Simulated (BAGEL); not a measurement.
**GaHCl2O (SMILES [OH][Ga]([Cl])[Cl]): RI-MP2/def2-SVP (density fitting with qzvpp-jkfit)**

Aim: the energy change on altering one bond length of GaHCl2O at RI-MP2/def2-SVP (density fitting with qzvpp-jkfit), from 2 runs. 

The results are computed with BAGEL 1.2.2.

### Step 1. The structure to begin with

GaHCl2O: 5 atoms, total charge 0, spin state singlet. SMILES: `[OH][Ga]([Cl])[Cl]`. Geometry: relaxed at PBE0-D4/def2-TZVP.

Bond lengths: O1–Ga2 1.765 Å, Ga2–Cl3 2.109 Å, Ga2–Cl4 2.123 Å, O1–H5 0.961 Å. Angles: O1–Ga2–Cl3 118.8°, O1–Ga2–Cl4 120.6°, Cl3–Ga2–Cl4 120.6°, Ga2–O1–H5 112.9°.

### Step 2. The energy at RI-MP2/def2-SVP (density fitting with qzvpp-jkfit)

input.json

```json
{ "bagel": [

{
  "title": "molecule",
  "basis": "svp",
  "df_basis": "qzvpp-jkfit",
  "angstrom": true,
  "geometry": [
    { "atom": "O", "xyz": [    0.254500,    1.354600,    0.245900 ] },
    { "atom": "Ga", "xyz": [    0.118500,   -0.394500,    0.056800 ] },
    { "atom": "Cl", "xyz": [    1.500000,   -1.634900,    1.057700 ] },
    { "atom": "Cl", "xyz": [   -1.407900,   -1.236300,   -1.155800 ] },
    { "atom": "H", "xyz": [   -0.415200,    1.837400,   -0.246000 ] }
  ]
},
{
  "title": "hf"
},
{
  "title": "mp2",
  "ncore": 20
}

]}
```

The run is started by

```
$ BAGEL_NUM_THREADS=1 BAGEL input.json > input.out
```

Output:

```text
* using 1 threads per process

  ===============================================================
  ===============================================================

  *** Geometry ***

  { "atom" : "O", "xyz" : [      0.480935,      2.559823,      0.464684 ] },
  { "atom" : "Ga", "xyz" : [      0.223933,     -0.745497,      0.107336 ] },
  { "atom" : "Cl", "xyz" : [      2.834589,     -3.089513,      1.998763 ] },
  { "atom" : "Cl", "xyz" : [     -2.660545,     -2.336268,     -2.184145 ] },
  { "atom" : "H", "xyz" : [     -0.784614,      3.472183,     -0.464873 ] },

  Number of auxiliary basis functions:      617

  Since a DF basis is specified, we compute 2- and 3-index integrals:
    o Being stored without compression. Storage requirement is 0.037 GB

  Number of basis functions:       87
  Number of electrons      :       74

    * METHOD: MOLECULE                             0.41

  *** RHF ***

  === Nuclear Repulsion ===
   438.6842562153

      * DIIS with orbital gradients will be used.

  === RHF iteration (svp) ===
      0      -2917.06626542          0.01781958           0.18
      1      -2917.16139634          0.01345880           0.17
      2      -2917.24699966          0.00088386           0.17
      3      -2917.24770501          0.00029696           0.17
      4      -2917.24778725          0.00005123           0.17
      5      -2917.24779016          0.00001588           0.17
      6      -2917.24779043          0.00000738           0.17
      7      -2917.24779050          0.00000191           0.17
      8      -2917.24779050          0.00000047           0.17
      9      -2917.24779050          0.00000014           0.17
     10      -2917.24779050          0.00000005           0.17
     11      -2917.24779050          0.00000002           0.17
     12      -2917.24779050          0.00000001           0.16
    * SCF iteration converged.

    * Permanent dipole moment:
           (    0.428901,    -0.363720,     0.312648) a.u.

    * METHOD: HF                                   2.55

  *** RHF ***

  === Nuclear Repulsion ===
   438.6842562153

      * DIIS with orbital gradients will be used.

  === RHF iteration (svp) ===
      0      -2917.24779050          0.00000001           0.17
    * SCF iteration converged.

    * Permanent dipole moment:
           (    0.428901,    -0.363720,     0.312648) a.u.

  === DF-MP2 calculation ===

    * freezing 20 orbitals
    * 3-index integral transformation done
    * assembly done

      MP2 correlation energy:   -0.6576343533      0.07

      MP2 total energy:       -2917.9054248534

    * METHOD: MP2                                  0.41

  ===============================================================
```

It took 3.6 s on 1 thread of Arm Neoverse V1, shared host; peak memory 0.17 GiB.

### Step 3. The distorted shape

job.json

```json
{ "bagel": [

{
  "title": "molecule",
  "basis": "svp",
  "df_basis": "qzvpp-jkfit",
  "angstrom": true,
  "geometry": [
    { "atom": "O", "xyz": [    0.589329,    1.113215,    0.491835 ] },
    { "atom": "Ga", "xyz": [    0.453329,   -0.635885,    0.302735 ] },
    { "atom": "Cl", "xyz": [    1.834829,   -1.876285,    1.303635 ] },
    { "atom": "Cl", "xyz": [   -1.073071,   -1.477685,   -0.909865 ] },
    { "atom": "H", "xyz": [   -0.415200,    1.837400,   -0.246000 ] }
  ]
},
{
  "title": "hf"
},
{
  "title": "mp2",
  "ncore": 20
}

]}
```

The run is started by

```
$ BAGEL_NUM_THREADS=1 BAGEL job.json > job.out
```

Output:

```text
* using 1 threads per process

  ===============================================================
  ===============================================================

  *** Geometry ***

  { "atom" : "O", "xyz" : [      1.113670,      2.103671,      0.929433 ] },
  { "atom" : "Ga", "xyz" : [      0.856668,     -1.201648,      0.572086 ] },
  { "atom" : "Cl", "xyz" : [      3.467324,     -3.545665,      2.463513 ] },
  { "atom" : "Cl", "xyz" : [     -2.027810,     -2.792420,     -1.719396 ] },
  { "atom" : "H", "xyz" : [     -0.784614,      3.472183,     -0.464873 ] },

  Number of auxiliary basis functions:      617

  Since a DF basis is specified, we compute 2- and 3-index integrals:
    o Being stored without compression. Storage requirement is 0.037 GB

  Number of basis functions:       87
  Number of electrons      :       74

    * METHOD: MOLECULE                             0.41

  *** RHF ***

  === Nuclear Repulsion ===
   435.9813410252

      * DIIS with orbital gradients will be used.

  === RHF iteration (svp) ===
      0      -2916.91223559          0.01917462           0.19
      1      -2916.96427768          0.01821721           0.19
      2      -2917.13791529          0.00139071           0.19
      3      -2917.13989496          0.00055037           0.19
      4      -2917.14027821          0.00019400           0.19
      5      -2917.14032377          0.00007880           0.19
      6      -2917.14033055          0.00002835           0.19
      7      -2917.14033192          0.00000441           0.19
      8      -2917.14033196          0.00000197           0.19
      9      -2917.14033197          0.00000100           0.19
     10      -2917.14033197          0.00000032           0.19
     11      -2917.14033197          0.00000012           0.19
     12      -2917.14033197          0.00000005           0.19
     13      -2917.14033197          0.00000002           0.19
     14      -2917.14033197          0.00000001           0.19
     15      -2917.14033197          0.00000000           0.19
    * SCF iteration converged.

    * Permanent dipole moment:
           (    0.536535,    -0.485685,     0.389599) a.u.

    * METHOD: HF                                   3.38

  *** RHF ***

  === Nuclear Repulsion ===
   435.9813410252

      * DIIS with orbital gradients will be used.

  === RHF iteration (svp) ===
      0      -2917.14033197          0.00000000           0.19
    * SCF iteration converged.

    * Permanent dipole moment:
           (    0.536535,    -0.485685,     0.389599) a.u.

  === DF-MP2 calculation ===

    * freezing 20 orbitals
    * 3-index integral transformation done
    * assembly done

      MP2 correlation energy:   -0.6771343040      0.08

      MP2 total energy:       -2917.8174662769

    * METHOD: MP2                                  0.47

  ===============================================================
```

Wall time 4.5 s (1 thread of Arm Neoverse V1, shared host); peak memory 0.17 GiB.

### Step 4. What came out

Level: RI-MP2/def2-SVP (density fitting with qzvpp-jkfit), 20 core orbitals frozen.

| quantity | value |
| --- | --- |
| first shape: total energy | -2917.90542 Eh |
| first shape: correlation energy (20 core orbitals frozen) | -657.6 mEh |
| distorted shape: total energy | -2917.81747 Eh |
| distorted shape: correlation energy (20 core orbitals frozen) | -677.1 mEh |
| energy change with the O1–H5 bond stretched from 0.961 to 1.442 Å | 2.393 eV |

What this shows: With the O1–H5 bond stretched from 0.961 to 1.442 Å the energy rises by 2.39 eV (55 kcal/mol). The first shape isn't relaxed at this level, so the change isn't measured from a minimum.
